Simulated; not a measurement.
# P3C: what a guessed cell relaxes into, part 3 of 3

Where does this trial cell of P3C go when cell and atoms are let free?

DFT PBE, scalar-relativistic, plane waves, PAW.

**7. Relaxation on the finer mesh**

The end of the coarse run is made exact in the group found at a tolerance of 0.06 Å and reduced to its primitive cell.

Input file input.yaml:

```yaml
crystal:
  lattice:
    - [3.6948177163, 0.0, 0.0]
    - [0.0, 3.6948177163, 0.0]
    - [0.0, 0.0, 3.6948177163]
  atoms:
    - { symbol: P, position: [0.0, 0.5, 0.5] }
    - { symbol: P, position: [0.5, 0.0, 0.5] }
    - { symbol: P, position: [0.5, 0.5, 0.0] }
    - { symbol: C, position: [0.0, 0.0, 0.0] }
basis:
  ecutwfc: 420
kpoints:
  mp_grid: { grid: [12, 12, 12] }
hamiltonian:
  xc: pbe
scf:
  occupations: { method: gaussian, width: 0.1 }
output:
  forces: true
  stress: true
  eigenvalues: true
  write_density: true
  write_potential: true
  elf: true
  volumetric_format: npy
relax:
  adjacent_minimum: "off"
  f_tol: 0.01
  max_steps: 80
  cell: { stress_tol: 0.05 }
```

Started as:

```bash
dft run input.yaml --threads 1 --pin off --max-ram 2560MiB --backend cpu --events-out ev --progress --plain --runs-dir out
```

Log:

```text
Warning: RAYON_NUM_THREADS=1 ignored (pool sized by the plan → 1); use --threads N
Engine: dft, x86_64-unknown-linux-gnu
Pseudopotentials: kind: paw
Pseudopotential: P, paw, valence charge 5, recommended cutoff 420 eV (normal), P.paw
Pseudopotential: C, paw, valence charge 4, recommended cutoff 420 eV (normal), C.paw
Functional definition: PBE
  parameter kappa = 0.804
  parameter beta = 0.06672455060314922
  exchange = pbe_x(kappa = kappa, mu = beta*pi^2/3)
  correlation = pbe_c(beta = beta)
Crystal: 4 atoms, lattice volume = 50.440 Å³
Basis set: ecut = 420 eV, 1021 PW (Γ), exchange–correlation on 50×50×50 points (8 copies of the dense FFT grid, shifted against one another)
Bands: 14, of which v1, the nominal top of the filled ones, is band 10 counted from 1 (9 counted from 0)
Symmetry: 48 space group operations
Space group: Pm-3m (ITA 221), of the structure as read, at distance tolerance 3.7e-5 Å
k-points: 84 of 1728
Non-local potential: P, projectors of the file, l = 0: 2, l = 1: 2, l = 2: 2
Non-local potential: C, projectors of the file, l = 0: 2, l = 1: 2, l = 2: 1
PAW form: soft (Blöchl's): semilocal exchange-correlation on the pseudo side does not see the compensation charge
PAW one-centre angular grid: P, 110 points (default); XC on 64 Gauss nodes
PAW one-centre angular grid: C, 110 points (default); XC on 64 Gauss nodes
Initial density: superposition of atomic densities (neutral atoms: chi_scale 0, normalization atom), corrected by the library's trained network
Initial wavefunctions: pseudopotential atomic-orbital guess
Functional: x = pbe(κ = 0.804, μ = 0.2195149727645171), c = pbe(β = 0.06672455060314922)
SCF iter   1: F=—  HF=-2510.937741 eV  |F-HF|=—  |Δ(HF+E_count)|=         —  Δρ=1.94e-3  dr2=1.20e-3  ethr=1.77e-3  ⟨swp⟩=6.0  Hψ=7310  notcnv=0
preconditioner: auto → none  [metal: Δε(μ)=0.017 eV  Ē_g=8.615 eV  σ=0.100 eV  W_gap=0.10  n_scr=6 (ndim 8)  ℏωp=22.8 eV  f_vac=0.000  D(μ)=1.88/eV (n_scr^D=18)  sad-step TF]
SCF iter   2: F=—  HF=-2510.937527 eV  |F-HF|=—  |Δ(HF+E_count)|=   2.14e-4  Δρ=1.12e-3  dr2=3.80e-4  ethr=6.30e-6  ⟨swp⟩=2.1  Hψ=2427  notcnv=0
SCF iter   3: F=—  HF=-2510.937710 eV  |F-HF|=—  |Δ(HF+E_count)|=   1.83e-4  Δρ=2.72e-4  dr2=7.81e-5  ethr=2.00e-6  ⟨swp⟩=2.3  Hψ=1951  notcnv=0
SCF iter   4: F=—  HF=-2510.937743 eV  |F-HF|=—  |Δ(HF+E_count)|=   3.38e-5  Δρ=1.09e-4  dr2=1.25e-5  ethr=4.11e-7  ⟨swp⟩=1.2  Hψ=1167  notcnv=0
SCF iter   5: F=—  HF=-2510.937742 eV  |F-HF|=—  |Δ(HF+E_count)|=   1.57e-6  Δρ=4.25e-5  dr2=2.08e-6  ethr=6.58e-8  ⟨swp⟩=1.1  Hψ=1150  notcnv=0
SCF iter   6: F=-2510.937742 eV  HF=-2510.937742 eV  |F-HF|=4.85e-9  |Δ(HF+E_count)|=   3.35e-7  Δρ=2.66e-6  dr2=6.06e-9  ethr=5.26e-10  ⟨swp⟩=7.3  Hψ=7803  notcnv=0
SCF 1 converged in 6 iterations: F = -2510.937742 eV  dr2 = 6.06e-9
relax step   1: F+E_penalty+E_count = -2510.93774158 eV  Δ(F+E_penalty+E_count) = +0.000e0 eV  max|allowed force component| = 2.999e-30 eV/Å  Δτ_max = 0.0000 Å  P = -1.158 GPa  Ω = 50.440 Å³  (6 SCF iters, dr2 threshold 1.00e-7 eV, accepted)
Crystal: 4 atoms, lattice volume = 50.048 Å³
Basis set: ecut = 420 eV, 949 PW (Γ), exchange–correlation on 50×50×50 points (8 copies of the dense FFT grid, shifted against one another)
Initial density: handed on by an earlier stage of this run
Initial wavefunctions: those handed on with the density
iter 1 solved again at ethr=5.47e-7 eV; its pass at ethr=3.10e-3 eV (dr2=1.04e-4 eV) is discarded
SCF iter   1: F=—  HF=-2510.939825 eV  |F-HF|=—  |Δ(HF+E_count)|=         —  Δρ=4.09e-4  dr2=1.05e-4  ethr=5.47e-7  ⟨swp⟩=2.0  Hψ=8228  notcnv=0
preconditioner: auto → none  [metal: Δε(μ)=0.031 eV  Ē_g=8.661 eV  σ=0.100 eV  W_gap=0.17  n_scr=6 (ndim 8)  ℏωp=22.9 eV  f_vac=0.000  D(μ)=1.82/eV (n_scr^D=18)]
SCF iter   2: F=—  HF=-2510.939850 eV  |F-HF|=—  |Δ(HF+E_count)|=   2.53e-5  Δρ=1.49e-4  dr2=1.48e-5  ethr=5.47e-7  ⟨swp⟩=1.3  Hψ=1313  notcnv=0
iter 3 did not close the SCF: its close was put off for the readings that it lacked (scf_convergence_deferred on its scf_iter line)
SCF iter   3: F=-2510.939848 eV  HF=-2510.939848 eV  |F-HF|=4.82e-8  |Δ(HF+E_count)|=   2.06e-6  Δρ=1.77e-5  dr2=7.29e-8  ethr=7.79e-8  ⟨swp⟩=2.1  Hψ=1500  notcnv=0
iter 4 did not close the SCF: its close was put off for the readings that it lacked (scf_convergence_deferred on its scf_iter line)
SCF iter   4: F=-2510.939848 eV  HF=-2510.939848 eV  |F-HF|=4.75e-9  |Δ(HF+E_count)|=   5.28e-8  Δρ=5.16e-6  dr2=5.39e-9  ethr=3.84e-10  ⟨swp⟩=2.5  Hψ=1953  notcnv=0
iter 5 did not close the SCF: its close was put off for the readings that it lacked (scf_convergence_deferred on its scf_iter line)
SCF iter   5: F=-2510.939848 eV  HF=-2510.939848 eV  |F-HF|=9.09e-13  |Δ(HF+E_count)|=   5.09e-9  Δρ=2.48e-7  dr2=2.25e-11  ethr=2.84e-11  ⟨swp⟩=2.3  Hψ=1996  notcnv=0
SCF iter   6: F=-2510.939848 eV  HF=-2510.939848 eV  |F-HF|=1.82e-12  |Δ(HF+E_count)|=  1.09e-11  Δρ=4.01e-8  dr2=6.61e-13  ethr=1.00e-12  ⟨swp⟩=4.1  Hψ=5185  notcnv=0
SCF 2 converged in 6 iterations: F = -2510.939848 eV  dr2 = 6.61e-13
relax step   2: F+E_penalty+E_count = -2510.93984800 eV  Δ(F+E_penalty+E_count) = -2.106e-3 eV  max|allowed force component| = 1.011e-30 eV/Å  Δτ_max = 0.0000 Å  P = -0.328 GPa  Ω = 50.048 Å³  energy of the carried Pulay correction = +2.785e-4 eV  (6 SCF iters, dr2 threshold 4.00e-7 eV, accepted)
Crystal: 4 atoms, lattice volume = 49.895 Å³
iter 1 solved again at ethr=8.13e-8 eV; its pass at ethr=3.10e-3 eV (dr2=1.55e-5 eV) is discarded
SCF iter   1: F=—  HF=-2510.940070 eV  |F-HF|=—  |Δ(HF+E_count)|=         —  Δρ=1.59e-4  dr2=1.56e-5  ethr=8.13e-8  ⟨swp⟩=2.0  Hψ=8196  notcnv=0
preconditioner: auto → none  [metal: Δε(μ)=0.034 eV  Ē_g=8.679 eV  σ=0.100 eV  W_gap=0.19  n_scr=6 (ndim 8)  ℏωp=22.9 eV  f_vac=0.000  D(μ)=1.80/eV (n_scr^D=18)]
SCF iter   2: F=—  HF=-2510.940112 eV  |F-HF|=—  |Δ(HF+E_count)|=   4.20e-5  Δρ=5.81e-5  dr2=2.21e-6  ethr=8.13e-8  ⟨swp⟩=1.4  Hψ=1351  notcnv=0
iter 3 did not close the SCF: its close was put off for the readings that it lacked (scf_convergence_deferred on its scf_iter line)
SCF iter   3: F=-2510.940112 eV  HF=-2510.940112 eV  |F-HF|=7.19e-9  |Δ(HF+E_count)|=   3.11e-7  Δρ=6.99e-6  dr2=1.14e-8  ethr=1.16e-8  ⟨swp⟩=2.0  Hψ=1492  notcnv=0
iter 4 did not close the SCF: its close was put off for the readings that it lacked (scf_convergence_deferred on its scf_iter line)
SCF iter   4: F=-2510.940112 eV  HF=-2510.940112 eV  |F-HF|=7.00e-10  |Δ(HF+E_count)|=   7.84e-9  Δρ=2.00e-6  dr2=8.17e-10  ethr=6.01e-11  ⟨swp⟩=2.4  Hψ=1908  notcnv=0
iter 5 did not close the SCF: its close was put off for the readings that it lacked (scf_convergence_deferred on its scf_iter line)
SCF iter   5: F=-2510.940112 eV  HF=-2510.940112 eV  |F-HF|=4.55e-13  |Δ(HF+E_count)|=  7.54e-10  Δρ=9.76e-8  dr2=3.33e-12  ethr=4.30e-12  ⟨swp⟩=2.2  Hψ=1990  notcnv=0
SCF iter   6: F=-2510.940112 eV  HF=-2510.940112 eV  |F-HF|=9.09e-13  |Δ(HF+E_count)|=  4.55e-13  Δρ=1.56e-8  dr2=9.76e-14  ethr=1.00e-12  ⟨swp⟩=4.0  Hψ=4731  notcnv=0
SCF 3 converged in 6 iterations: F = -2510.940112 eV  dr2 = 9.76e-14
relax step   3: F+E_penalty+E_count = -2510.94011154 eV  Δ(F+E_penalty+E_count) = -2.635e-4 eV  max|allowed force component| = 7.765e-31 eV/Å  Δτ_max = 0.0000 Å  P = +0.006 GPa  Ω = 49.895 Å³  energy of the carried Pulay correction = +3.878e-4 eV  (6 SCF iters, dr2 threshold 2.69e-7 eV, accepted)
Initial wavefunctions: pseudopotential atomic-orbital guess (no wavefunctions were taken with the density)
iter 1 solved again at ethr=3.05e-7 eV; its pass at ethr=3.10e-3 eV (dr2=5.79e-5 eV) is discarded
SCF iter   1: F=—  HF=-2510.939693 eV  |F-HF|=—  |Δ(HF+E_count)|=         —  Δρ=2.39e-5  dr2=7.47e-8  ethr=3.05e-7  ⟨swp⟩=3.1  Hψ=10742  notcnv=0
preconditioner: auto → none  [metal: Δε(μ)=0.033 eV  Ē_g=8.679 eV  σ=0.100 eV  W_gap=0.18  n_scr=6 (ndim 8)  ℏωp=22.9 eV  f_vac=0.000  D(μ)=1.80/eV (n_scr^D=18)]
SCF iter   2: F=—  HF=-2510.939738 eV  |F-HF|=—  |Δ(HF+E_count)|=   4.51e-5  Δρ=1.18e-5  dr2=1.10e-8  ethr=3.93e-10  ⟨swp⟩=2.1  Hψ=1962  notcnv=0
SCF iter   3: F=—  HF=-2510.939738 eV  |F-HF|=—  |Δ(HF+E_count)|=   3.45e-8  Δρ=1.69e-6  dr2=3.50e-10  ethr=5.78e-11  ⟨swp⟩=2.1  Hψ=1866  notcnv=0
iter 4 did not close the SCF: its close was put off for the readings that it lacked (scf_convergence_deferred on its scf_iter line)
SCF iter   4: F=-2510.939738 eV  HF=-2510.939738 eV  |F-HF|=4.50e-11  |Δ(HF+E_count)|=  7.52e-10  Δρ=4.18e-7  dr2=2.00e-11  ethr=1.84e-12  ⟨swp⟩=2.0  Hψ=1956  notcnv=0
iter 5 did not close the SCF: its close was put off for the readings that it lacked (scf_convergence_deferred on its scf_iter line)
SCF iter   5: F=-2510.939738 eV  HF=-2510.939738 eV  |F-HF|=4.55e-13  |Δ(HF+E_count)|=  4.96e-11  Δρ=4.95e-8  dr2=3.08e-13  ethr=1.00e-12  ⟨swp⟩=1.0  Hψ=1176  notcnv=0
iter 6 did not close the SCF: its close was put off for the readings that it lacked (scf_convergence_deferred on its scf_iter line)
SCF iter   6: F=-2510.939738 eV  HF=-2510.939738 eV  |F-HF|=4.55e-13  |Δ(HF+E_count)|=    0.00e0  Δρ=5.00e-9  dr2=8.92e-15  ethr=1.00e-12  ⟨swp⟩=1.0  Hψ=1176  notcnv=0
iter 7 did not close the SCF: its close was put off for the readings that it lacked (scf_convergence_deferred on its scf_iter line)
SCF iter   7: F=-2510.939738 eV  HF=-2510.939738 eV  |F-HF|=4.55e-13  |Δ(HF+E_count)|=    0.00e0  Δρ=1.45e-9  dr2=7.00e-16  ethr=1.00e-12  ⟨swp⟩=1.0  Hψ=1176  notcnv=0
SCF iter   8: F=-2510.939738 eV  HF=-2510.939738 eV  |F-HF|=0.00e0  |Δ(HF+E_count)|=  4.55e-13  Δρ=1.85e-10  dr2=1.09e-17  ethr=1.00e-12  ⟨swp⟩=2.0  Hψ=3115  notcnv=0
SCF 4 converged in 8 iterations: F = -2510.939738 eV  dr2 = 1.09e-17
relax step   4: F+E_penalty+E_count = -2510.93973806 eV  Δ(F+E_penalty+E_count) = +3.735e-4 eV  max|allowed force component| = 9.696e-31 eV/Å  Δτ_max = 0.0000 Å  P = -0.006 GPa  Ω = 49.895 Å³  stress off target by 5.92e-3 GPa  SCF on the basis re-selected at this cell (its energy is not comparable with the rows above)  (8 SCF iters)
basis re-selected at this cell: Δ(F+E_penalty+E_count) = +3.735e-4 eV, ΔP = -0.012 GPa vs the last step (what re-selecting the basis moved, of the pressure what is left beyond the Pulay correction that the steps carried, after the strain that the cell walked since its last selection, with what the two solves' SCF thresholds leave and, on support functions, any second-order correction that the steps lacked; it is no measure of the basis error at this ecutwfc). This SCF's stress stands 5.92e-3 GPa from its target on what of the cell is left free (relax.cell.stress_tol is 5.00e-2 GPa) and its largest allowed force component is 9.70e-31 eV/Å (relax.f_tol is 1.00e-2 eV/Å): within both
SCF converged after 8 iterations
Free energy (F): -2510.939738 eV
Harris-Foulkes:  -2510.939738 eV  (|F-HF|=0.00e0)
Internal energy: -2510.930757 eV  (E = F + TS)
E sigma→0 (E₀):  -2510.935247 eV
Entropy (-TS):   -0.008981 eV (-2.245 meV/atom)
Fermi energy:    11.309191 eV
--- Per-component energies (eV) ---
  E_band       = 88.903481
  E_kinetic    = 287.103090
  E_local      = -97.421570  (includes V_loc(G=0)·N_el)
  E_nonlocal   = 128.891518
  E_hartree    = 17.961036
  E_xc         = -230.129704
  E_vxc        = -239.163589  (∫ρ·V_xc dr)
  E_paw        = -1804.787979  (= ΣΔE_a)
  E_vpaw       = -26.428052  (= ΣTr[D̂ρ^β])
  E_aug_tail   = 0.000013  (compensation charges beyond the density's cutoff)
  E_ewald      = -812.547160
  E_smearing   = -0.008981  (= −TS)
  E_closure    = 0.000000  (closes the sum)
  Σ components = -2510.939738   (vs F -2510.939738, Δ=0.00e0)
--- Forces (eV/Å), atoms counted from 1 ---
  atom   1  P     -0.00000000     0.00000000    -0.00000000
  atom   2  P      0.00000000     0.00000000     0.00000000
  atom   3  P      0.00000000    -0.00000000     0.00000000
  atom   4  C     -0.00000000    -0.00000000    -0.00000000
  max |Σ_I F_I| component: 1.63e-30 eV/Å
--- Stress (GPa, compression-positive) ---
       -0.005924       0.000000      -0.000000
        0.000000      -0.005924      -0.000000
       -0.000000      -0.000000      -0.005924
  P = ⅓ Tr σ = -0.0059 GPa (-0.059 kbar)
--- Band table (eV; the first three rows and the last of 84) ---
  k-point 0: bands = ["-5.6148", "3.4420", "4.1160", "4.1160", "4.5923", "4.5923", "4.5923", "11.9753", "11.9753", "11.9753", "12.8760", "12.8760", "12.8760", "15.6891"]
  k-point 1: bands = ["-5.5446", "2.6687", "3.7097", "4.1628", "4.6599", "4.6599", "5.9003", "11.6519", "11.7420", "11.7420", "12.5540", "12.7105", "12.7105", "16.0124"]
  k-point 2: bands = ["-5.3343", "1.3231", "3.8016", "4.2979", "4.8624", "4.8624", "7.5247", "10.9340", "10.9340", "10.9415", "11.8124", "12.7089", "12.7089", "16.7169"]
  k-point 83: bands = ["0.8098", "0.8098", "0.8098", "1.4055", "2.2061", "3.4527", "3.4527", "3.4527", "14.9647", "14.9647", "14.9647", "17.3673", "17.3673", "17.8377"]
--- Relaxed structure (3 steps of the walk, 3 accepted, 1 SCFs on fresh bases) ---
  F+E_penalty+E_count = -2510.93973806 eV   max|allowed force component| = 9.696e-31 eV/Å   (the final SCF, on the basis selected at the relaxed cell)
  cell:  # Å, volume = 49.8947 Å³
    - [3.681442338324449, -5.135813185032629e-34, 1.2839532962581572e-34]
    - [-5.135813185032629e-34, 3.681442338324449, 0.0]
    - [0.0, 0.0, 3.681442338324449]
  atoms:
    - { symbol: P, position: [-6.787131258930207e-38, 0.5, 0.5] }
    - { symbol: P, position: [0.5, -2.0361393776067906e-37, 0.5] }
    - { symbol: P, position: [0.5, 0.5, 1.696782814671773e-37] }
    - { symbol: C, position: [2.0361393776288384e-37, 8.823270636302665e-37, 3.3935656294423537e-38] }
```

It took 21 s on 1 thread of Intel Xeon at 2.70GHz, shared host; peak memory 0.38 GiB.

Step by step:

| step | energy from step 1 (eV/cell) | largest force component (eV/Å) | pressure (GPa) | volume (Å³) |
| --- | --- | --- | --- | --- |
| 1 | 0.0000 | 0.0000 | -1.16 | 50.44 |
| 2 | -0.0021 | 0.0000 | -0.33 | 50.05 |
| 3 | -0.0024 | 0.0000 | 0.01 | 49.89 |
| 4 | -0.0020 | 0.0000 | -0.01 | 49.89 |

Step 1 is the start. Step 4 repeats the geometry before it on a plane-wave basis chosen anew for that cell, so its energy need not be comparable with the rows above.

|  | before | after | change |
| --- | --- | --- | --- |
| a (Å) | 3.695 | 3.681 | -0.4 % |
| b (Å) | 3.695 | 3.681 | -0.4 % |
| c (Å) | 3.695 | 3.681 | -0.4 % |
| volume (Å³/atom) | 12.61 | 12.47 | -1.1 % |
| shortest distance (Å) | 2.613 | 2.603 | -0.4 % |
| space group (0.01 Å) | Pm-3m | Pm-3m | same |

Forces and stress were held to the start's 48 operations: a distortion of lower symmetry was not tested.

Density in a lattice plane of the grid's cell (edges 3.68 and 3.68 Å, at 0.000 of the third edge), which holds P and C.

Ten even steps from ' ' (0.06 e/Å³) to '@' (1.52 e/Å³):
```
@@@@@@%%++--::..                  ..::--++%%@@@@
@@@@%%**==::....                  ....::==**%%@@
##**++==--::......    ......    ......::--==++**
====--::::..............................::::--==
::::::............::::::::::::::............::::
..............::::--------------::::............
        ....::::------------------::::....      
        ....::--------::..::--------::....      
        ....::------..      ..------::....      
        ....::----::..      ..::----::....      
        ....::------..      ..------::....      
        ....::--------::..::--------::....      
        ....::::------------------::::....      
..............::::--------------::::............
::::::............::::::::::::::............::::
====--::::..............................::::--==
##**++==--::......    ......    ......::--==++**
@@@@%%**==::....                  ....::==**%%@@
@@@@@@%%++--::..                  ..::--++%%@@@@
@@@@@@%%**--::..                  ..::--**%%@@@@
```
Columns run along the first of these edges and rows up along the second, over one cell in 24 and 20 even steps from the bottom left corner. Atoms in the plane (fractional): P at (0.50, 0.50), C at (0.00, 0.00).

ELF in the same plane.

Values, 12 rows by 12 columns:
```
0.47 0.68 0.80 0.54 0.22 0.14 0.14 0.14 0.22 0.54 0.80 0.68
0.80 0.80 0.67 0.37 0.26 0.33 0.37 0.33 0.26 0.37 0.67 0.80
0.62 0.54 0.37 0.33 0.50 0.66 0.69 0.66 0.50 0.33 0.37 0.54
0.24 0.22 0.26 0.50 0.72 0.69 0.61 0.69 0.72 0.50 0.26 0.22
0.11 0.14 0.33 0.66 0.69 0.20 0.04 0.20 0.69 0.66 0.33 0.14
0.10 0.14 0.37 0.69 0.61 0.04 0.02 0.04 0.61 0.69 0.37 0.14
0.11 0.14 0.33 0.66 0.69 0.20 0.04 0.20 0.69 0.66 0.33 0.14
0.24 0.22 0.26 0.50 0.72 0.69 0.61 0.69 0.72 0.50 0.26 0.22
0.62 0.54 0.37 0.33 0.50 0.66 0.69 0.66 0.50 0.33 0.37 0.54
0.80 0.80 0.67 0.37 0.26 0.33 0.37 0.33 0.26 0.37 0.67 0.80
0.47 0.68 0.80 0.54 0.22 0.14 0.14 0.14 0.22 0.54 0.80 0.68
0.07 0.47 0.80 0.62 0.24 0.11 0.10 0.11 0.24 0.62 0.80 0.47
```
Columns run along the first of these edges and rows up along the second, over one cell in 12 and 12 even steps from the bottom left corner. Atoms in the plane (fractional): P at (0.50, 0.50), C at (0.00, 0.00).

Both are smooth fields of the valence electrons: close to the nuclei they are not physical.

Outside the cores ELF peaks at 0.81 in the shell around C, 0.6 Å from C; 0.79 in the shell around P, 0.8 Å from P.

**8. Changing settings: ecutrho_ratio 8**

Input file input.yaml:

```yaml
crystal:
  lattice:
    - [3.6814423383, 0.0, 0.0]
    - [0.0, 3.6814423383, 0.0]
    - [0.0, 0.0, 3.6814423383]
  atoms:
    - { symbol: P, position: [0.0, 0.5, 0.5] }
    - { symbol: P, position: [0.5, 0.0, 0.5] }
    - { symbol: P, position: [0.5, 0.5, 0.0] }
    - { symbol: C, position: [0.0, 0.0, 0.0] }
basis:
  ecutwfc: 420
  ecutrho_ratio: 8
kpoints:
  mp_grid: { grid: [12, 12, 12] }
hamiltonian:
  xc: pbe
scf:
  occupations: { method: gaussian, width: 0.1 }
output:
  forces: true
  eigenvalues: true
  stress: true
```

Started as:

```bash
dft run input.yaml --threads 1 --pin off --max-ram 2560MiB --backend cpu --events-out ev --progress --plain --runs-dir out
```

Log, shortened:

```text
Warning: RAYON_NUM_THREADS=1 ignored (pool sized by the plan → 1); use --threads N
[...]
[... 4 set-up lines as earlier in the session ...]
[...]
Crystal: 4 atoms, lattice volume = 49.895 Å³
[...]
  atom   3  P     -0.00000000     0.00000000     0.00000000
  atom   4  C     -0.00000000    -0.00000000     0.00000000
[...]
--- Stress (GPa, compression-positive) ---
       -0.005997       0.000000       0.000000
       -0.000000      -0.005997      -0.000000
        0.000000      -0.000000      -0.005997
  P = ⅓ Tr σ = -0.0060 GPa (-0.060 kbar)
--- Band table (eV; the first three rows and the last of 84) ---
  k-point 0: bands = ["-5.6148", "3.4420", "4.1160", "4.1160", "4.5923", "4.5923", "4.5923", "11.9752", "11.9752", "11.9752", "12.8760", "12.8761", "12.8761", "15.6891"]
[...]
```

Run time: 4.3 s. Hardware: 1 thread of Intel Xeon at 2.70GHz, shared host; peak memory 0.38 GiB.

```csv
run,ending,energy change,pressure (GPa),gap (eV),force (eV/Å),cycles,time
step 7,converged,0,0.0,0.00,0.00,-,21 s
variant,converged,0.0 meV/atom,0.0,0.00,0.00,6,4.3 s
```

Changing the numerical grids leaves the energy as it was (0.0 meV/atom).

**9. Outcome**

This closing draws on all 3 parts. Changes of volume or cell count from the first structure of part 1.

```
                              quantity                                                                      value
symmetry at the end (tolerance 0.05 Å)                                                space group Pm-3m (No. 221)
                     conventional cell  a = 3.681 Å, b = 3.681 Å, c = 3.681 Å, α = 90.00°, β = 90.00°, γ = 90.00°
                                volume                                                              12.47 Å³/atom
     energy over the elements, black P                                                              +1.76 eV/atom
                       gap on the mesh                                                               none (metal)
```

The space group Pm-3m (No. 221) is kept, and the volume per atom shrinks by 31.5 % from the first guess. With a positive formation energy it can't be a ground state. No finished test with a distortion of lower symmetry is shown, so the end may be a saddle point. Other magnetic orders were not searched.
